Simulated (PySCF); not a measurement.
# C5H9NO: a tour of settings, part 2 of 2

PySCF 2.14.0. Atoms count from 0.

## Step 6: J couplings: OLYP/6-31G

The job: settings as JSON, then the geometry in Å.

```
{"job": {"kind": "j", "xc": "OLYP", "basis": "6-31G", "scf": {"conv": 1e-07}}, "charge": 0, "multiplicity": 1}
C      2.715662     0.009469     0.287751
C      1.452609     0.490728    -0.398309
O      1.443183     1.279343    -1.317629
N      0.323105    -0.051239     0.120017
C     -0.980420     0.254695    -0.371074
C     -2.136261     0.326250     0.579075
C     -2.033413    -0.810091    -0.400118
H      2.800511    -1.071792     0.201150
H      3.576567     0.474286    -0.183143
H      2.695179     0.278095     1.341928
H      0.385883    -0.704095     0.885357
H     -0.917168     0.962299    -1.186942
H     -2.887705     1.082949     0.418573
H     -1.951754     0.111493     1.621244
H     -1.779340    -1.786097    -0.014386
H     -2.714237    -0.837351    -1.235857
```

With the program's defaults for keys left out, this is: OLYP/6-31G indirect spin-spin coupling, non-relativistic, gas phase.

What it wrote:

```text
final grid: 126592 points
cycle   1  E = -325.4723175877  dE =  1.072e+00  |g| = 9.812e-01  |ddm| = 3.911e+00
cycle   2  E = -323.3405416248  dE =  2.132e+00  |g| = 2.979e+00  |ddm| = 8.108e+00
cycle   3  E = -325.6122983741  dE = -2.272e+00  |g| = 5.399e-01  |ddm| = 7.780e+00
cycle   4  E = -325.6770406996  dE = -6.474e-02  |g| = 2.563e-01  |ddm| = 9.500e-01
cycle   5  E = -325.6906037677  dE = -1.356e-02  |g| = 7.857e-02  |ddm| = 2.549e-01
cycle   6  E = -325.6919481503  dE = -1.344e-03  |g| = 2.381e-02  |ddm| = 9.383e-02
cycle   7  E = -325.6921043570  dE = -1.562e-04  |g| = 4.337e-03  |ddm| = 3.689e-02
cycle   8  E = -325.6921082757  dE = -3.919e-06  |g| = 1.645e-03  |ddm| = 7.710e-03
cycle   9  E = -325.6921089444  dE = -6.688e-07  |g| = 3.120e-04  |ddm| = 2.211e-03
cycle  10  E = -325.6921089720  dE = -2.761e-08  |g| = 9.139e-05  |ddm| = 6.067e-04
converged SCF energy = -325.6921089720

Indirect spin-spin couplings (Hz)
  i      j    bonds     total        FC       PSO       DSO        SD
  0 C    1 C    1     56.858    57.435    -0.855     0.279         -
  0 C    2 O    2     -2.161    -2.998     0.804     0.033         -
  0 C    3 N    2    -10.468   -10.606     0.131    -0.006     0.013
  0 C    4 C    3      1.560     1.601     0.028    -0.069         -
  0 C    5 C    4     -0.226    -0.201     0.024    -0.049         -
  0 C    6 C    4     -0.230    -0.205     0.024    -0.049         -
  0 C    7 H    1    137.285   135.337     1.160     0.788         -
  0 C    8 H    1    148.234   146.505     0.970     0.758         -
  0 C    9 H    1    137.421   135.476     1.158     0.787         -
  0 C   10 H    3      0.305     0.203    -0.057     0.159         -
  0 C   11 H    4     -0.567    -0.385     0.120    -0.302         -
  0 C   13 H    5      0.317     0.367     0.049    -0.098         -
  0 C   14 H    5      0.320     0.369     0.048    -0.097         -
  1 C    2 O    1     22.752    12.009    10.898    -0.155         -
  1 C    3 N    1    -15.690   -18.179     2.763    -0.145    -0.130
  1 C    4 C    2      0.114     0.321    -0.221     0.014         -
  1 C    5 C    3      0.790     0.893    -0.047    -0.056         -
  1 C    6 C    3      0.771     0.874    -0.047    -0.056         -
  1 C    7 H    2     -5.495    -5.576    -0.002     0.082         -
  1 C    8 H    2     -6.719    -6.616    -0.157     0.055         -
  1 C    9 H    2     -5.520    -5.605     0.002     0.083         -
  1 C   10 H    2      4.751     6.047    -0.959    -0.337         -
  1 C   11 H    3      2.376     2.705    -0.491     0.162         -
  1 C   12 H    4     -0.239    -0.028     0.035    -0.246         -
  1 C   13 H    4     -0.241    -0.093     0.016    -0.164         -
  1 C   14 H    4     -0.236    -0.089     0.015    -0.162         -
  1 C   15 H    4     -0.241    -0.030     0.035    -0.245         -
  2 O    3 N    2     -0.092     1.744    -2.499    -0.011     0.673
  2 O    4 C    3     -0.915    -1.274     0.375    -0.015         -
  2 O    5 C    4     -0.228    -0.298     0.043     0.027         -
  2 O    6 C    4     -0.230    -0.301     0.043     0.027         -
  2 O    7 H    3     -1.050    -1.492     0.202     0.240         -
  2 O    8 H    3     -0.594    -0.972     0.379    -0.001         -
  2 O    9 H    3     -1.035    -1.473     0.200     0.238         -
  2 O   10 H    3      1.885    -0.018     1.485     0.418         -
  2 O   11 H    4      0.341     0.258     0.321    -0.238         -
  3 N    4 C    1    -18.106   -18.070     0.416    -0.130    -0.321
  3 N    5 C    2      0.275     0.206     0.059    -0.003     0.012
  3 N    6 C    2      0.284     0.215     0.060    -0.003     0.012
  3 N    7 H    3     -0.078    -0.117     0.047    -0.028     0.021
  3 N    8 H    3     -3.068    -3.195    -0.051     0.181    -0.004
  3 N    9 H    3     -0.069    -0.111     0.047    -0.026     0.021
  3 N   10 H    1    -83.497   -80.517    -2.247    -0.558    -0.175
  3 N   11 H    2     -0.414    -0.265    -0.139    -0.000    -0.009
  3 N   12 H    3     -1.130    -1.212    -0.051     0.148    -0.014
  3 N   13 H    3     -2.501    -2.448    -0.020    -0.057     0.024
  3 N   14 H    3     -2.515    -2.464    -0.019    -0.057     0.025
  3 N   15 H    3     -1.130    -1.212    -0.051     0.148    -0.014
  4 C    5 C    1     18.837    19.207    -0.611     0.241         -
  4 C    6 C    1     18.777    19.147    -0.611     0.241         -
  4 C    7 H    4     -0.374    -0.227     0.064    -0.210         -
  4 C    8 H    4      2.128     2.344     0.097    -0.314         -
  4 C    9 H    4     -0.398    -0.251     0.064    -0.212         -
  4 C   10 H    2      2.344     2.552     0.099    -0.308         -
  4 C   11 H    1    178.989   177.396     0.295     1.298         -
  4 C   12 H    2     -1.635    -1.611     0.186    -0.211         -
  4 C   13 H    2     -3.725    -3.659     0.137    -0.203         -
  4 C   14 H    2     -3.722    -3.655     0.136    -0.203         -
  4 C   15 H    2     -1.628    -1.602     0.186    -0.211         -
  5 C    6 C    1     12.796    12.630    -0.028     0.194         -
  5 C    7 H    5      0.315     0.415     0.078    -0.179         -
  5 C    8 H    5     -0.157    -0.013     0.099    -0.243         -
  5 C    9 H    5      0.322     0.375     0.038    -0.092         -
  5 C   10 H    3      0.647     0.596     0.025     0.026         -
  5 C   11 H    2     -2.431    -2.341     0.172    -0.263         -
  5 C   12 H    1    165.850   164.132     0.821     0.897         -
  5 C   13 H    1    164.562   162.764     0.859     0.939         -
  5 C   14 H    2     -3.012    -2.981     0.276    -0.306         -
  5 C   15 H    2     -3.690    -3.703     0.349    -0.336         -
  6 C    7 H    5      0.312     0.364     0.038    -0.090         -
  6 C    9 H    5      0.323     0.424     0.079    -0.181         -
  6 C   10 H    3      0.647     0.595     0.026     0.026         -
  6 C   11 H    2     -2.429    -2.338     0.172    -0.262         -
  6 C   12 H    2     -3.685    -3.698     0.350    -0.336         -
  6 C   13 H    2     -3.011    -2.981     0.276    -0.306         -
  6 C   14 H    1    164.556   162.759     0.858     0.939         -
  6 C   15 H    1    165.831   164.113     0.821     0.898         -
  7 H    8 H    2    -19.176   -17.786     1.080    -2.469         -
  7 H    9 H    2    -20.481   -19.323     1.239    -2.397         -
  7 H   10 H    4      0.200    -0.485    -0.550     1.234         -
  7 H   11 H    5     -0.636     0.082     0.396    -1.114         -
  7 H   12 H    6     -0.524     0.027     0.382    -0.932         -
  7 H   13 H    6     -0.319    -0.100     0.157    -0.375         -
  7 H   15 H    6     -0.351     0.043     0.245    -0.639         -
  8 H    9 H    2    -19.232   -17.843     1.084    -2.472         -
  8 H   10 H    4     -0.721     0.379     0.646    -1.747         -
  8 H   11 H    5     -0.799    -0.111     0.395    -1.082         -
  8 H   12 H    6     -0.510     0.030     0.362    -0.901         -
  8 H   13 H    6     -0.429     0.046     0.314    -0.790         -
  8 H   14 H    6     -0.428     0.045     0.311    -0.784         -
  8 H   15 H    6     -0.505     0.032     0.360    -0.897         -
  9 H   10 H    4      0.168    -0.487    -0.529     1.184         -
  9 H   11 H    5     -0.634     0.082     0.395    -1.111         -
  9 H   12 H    6     -0.351     0.044     0.245    -0.640         -
  9 H   14 H    6     -0.326    -0.101     0.161    -0.386         -
  9 H   15 H    6     -0.524     0.028     0.383    -0.934         -
 10 H   11 H    3      8.640    10.940     1.169    -3.469         -
 10 H   12 H    4     -1.151    -0.104     0.649    -1.696         -
 10 H   13 H    4      0.734    -0.171    -0.615     1.520         -
 10 H   14 H    4      0.741    -0.163    -0.616     1.520         -
 10 H   15 H    4     -1.147    -0.099     0.650    -1.698         -
 11 H   12 H    3      8.616     8.701     0.065    -0.150         -
 11 H   13 H    3      2.931     4.518     0.988    -2.576         -
 11 H   14 H    3      2.935     4.523     0.987    -2.575         -
 11 H   15 H    3      8.650     8.734     0.064    -0.147         -
 12 H   13 H    2    -12.582   -11.029     1.238    -2.790         -
 12 H   14 H    3      4.996     6.659     1.058    -2.722         -
 12 H   15 H    3     10.386    10.627     0.188    -0.428         -
 13 H   14 H    3     10.875    11.004     0.107    -0.236         -
 13 H   15 H    3      4.986     6.650     1.058    -2.721         -
 14 H   15 H    2    -12.589   -11.034     1.238    -2.793         -
```

Run time: 12 s. Hardware: 1 thread of Arm Neoverse V1, shared host; peak memory 0.47 GiB.

This basis has no tight s functions, so the Fermi-contact terms are rough.

Couplings of 1 Hz or more over one to four bonds, nine at most for each number, with means over like pairs (isotopes 13C, 1H, 15N, 17O):

| pair | bonds | J (Hz) | Fermi contact (Hz) | dihedral (°) |
| --- | --- | --- | --- | --- |
| C4–H11 | 1 | 179.0 | 177.4 | – |
| C5–H12 | 1 | 165.8 | 164.1 | – |
| C5–H13 | 1 | 164.6 | 162.8 | – |
| C0–H7 | 1 | 141.0 | 139.1 | – |
| N3–H10 | 1 | -83.5 | -80.5 | – |
| C0–C1 | 1 | 56.9 | 57.4 | – |
| C1–O2 | 1 | 22.8 | 12.0 | – |
| C4–C5 | 1 | 18.8 | 19.2 | – |
| N3–C4 | 1 | -18.1 | -18.1 | – |
| H7–H8 | 2 | -19.6 | -18.3 | – |
| H12–H13 | 2 | -12.6 | -11.0 | – |
| C0–N3 | 2 | -10.5 | -10.6 | – |
| C1–H7 | 2 | -5.9 | -5.9 | – |
| C1–H10 | 2 | 4.8 | 6.0 | – |
| C4–H13 | 2 | -3.7 | -3.7 | – |
| C5–H15 | 2 | -3.7 | -3.7 | – |
| C5–H14 | 2 | -3.0 | -3.0 | – |
| C5–H11 | 2 | -2.4 | -2.3 | – |
| H13–H14 | 3 | 10.9 | 11.0 | 0 |
| H12–H15 | 3 | 10.4 | 10.6 | 0 |
| H10–H11 | 3 | 8.6 | 10.9 | 180 |
| H11–H12 | 3 | 8.6 | 8.7 | 1 |
| H12–H14 | 3 | 5.0 | 6.7 | -144 |
| H11–H13 | 3 | 2.9 | 4.5 | -143 |
| N3–H13 | 3 | -2.5 | -2.5 | -2 |
| C1–H11 | 3 | 2.4 | 2.7 | 0 |
| O2–H10 | 3 | 1.9 | 0.0 | 180 |
| H10–H12 | 4 | -1.1 | -0.1 | – |

The spin-dipole term was solved for some atoms only; pairs without it lack that part.

The response was solved for the nuclei of C, H, N alone, so couplings that need other nuclei can be missing.

Quadrupole couplings from the field gradients of the same density:

| atom | isotope | eQq/h (MHz) | η |
| --- | --- | --- | --- |
| O2 | 17O | 9.580 | 0.21 |
| N3 | 14N | -4.762 | 0.07 |

Joined with the shifts from before (PBE0/pcSseg-1, scaled to CDCl3 for protons on carbon, raw for the others), the couplings predict the line list below for 400 MHz.

1H NMR δ 3.73 (m, 1H), 3.63 (br, 1H), 1.84 (s, 3H), 0.78 (m, 2H), 0.25 (m, 2H).

## Step 7: Side by side: electronic excitations

Excitations and ground-state properties, with basis size and wall time:

| run | lowest singlet (eV) | brightest (eV) | f | gap (eV) | α (Å³) | μ (D) | functions | time |
| --- | --- | --- | --- | --- | --- | --- | --- | --- |
| PBE0/def2-SVPD | 5.83 | 6.76 | 0.174 | 7.38 | 10.49 | 3.91 | 215 | 29 s |
| mPW1PW91/def2-SVPD in chloroform | 6.02 | 6.60 | 0.364 | 7.57 | 12.71 | 4.97 | 215 | 53 s |

## Step 8: What came out

The summary covers parts 1 to 2.

| quantity | value |
| --- | --- |
| 13C shifts against TMS (PBE0/pcSseg-1, means over atoms taken as alike) | 168.4, 25.0, 24.5, 7.3 ppm |
| 1H shifts against TMS (PBE0/pcSseg-1, means over atoms taken as alike) | 3.84, 3.63, 1.84, 0.71, 0.16 ppm |
| 17O shifts against H2O (PBE0/pcSseg-1) | 422.0 ppm |
| 15N shifts against NH3 (PBE0/pcSseg-1) | 141.9 ppm |
| lowest singlet (PBE0/def2-SVPD) | 5.83 eV (213 nm), f = 0.001 |
| brightest single state of those computed | state 4, 6.76 eV, f = 0.174 |
| lowest triplet | 5.27 eV |
| largest coupling of the table (OLYP/6-31G) | 1J(C,H) C4–H11, 179.0 Hz |
| range of the lowest singlet | 5.83 to 6.02 eV |
| property runs in this session | 5, of which 1 failed and 0 gave unsound results |

What this shows: Single values in the summary come from the first sound run of each kind (PBE0/pcSseg-1; PBE0/def2-SVPD; OLYP/6-31G), which need not be the best level. C1 (amide carbonyl carbon) lies farthest downfield among carbon, at 168.4 ppm; it is a carbonyl in resonance with an O or N lone pair, the region of acids, esters and amides. At PBE0/pcSseg-1: Shielding is most anisotropic at O2 (span 734 ppm, paramagnetic term -488 ppm). The lowest singlet, at 5.83 eV, is HOMO−1→LUMO+1 0.95 and is dark; of the 6 states computed, the strongest absorption comes from state 4 at 6.76 eV. The lowest triplet lies 0.56 eV below the lowest singlet (triplets in Tamm-Dancoff, singlets in full TDDFT). In the run at OLYP/6-31G, the largest coupling of the table is C4–H11, 179.0 Hz, of which the Fermi-contact term gives 177.4 Hz. Couplings across rotatable bonds belong to this one conformer; where others are populated, the observed values are averages. The lowest singlet runs from 5.83 eV (PBE0/def2-SVPD) to 6.02 eV (mPW1PW91/def2-SVPD in chloroform), while the orbital gap spans 7.38 to 7.57 eV. The lowest state need not be the same one in every run. The runs solved for a few states only, so the brightest column depends on that window. Couplings from bases without tight functions are rough.
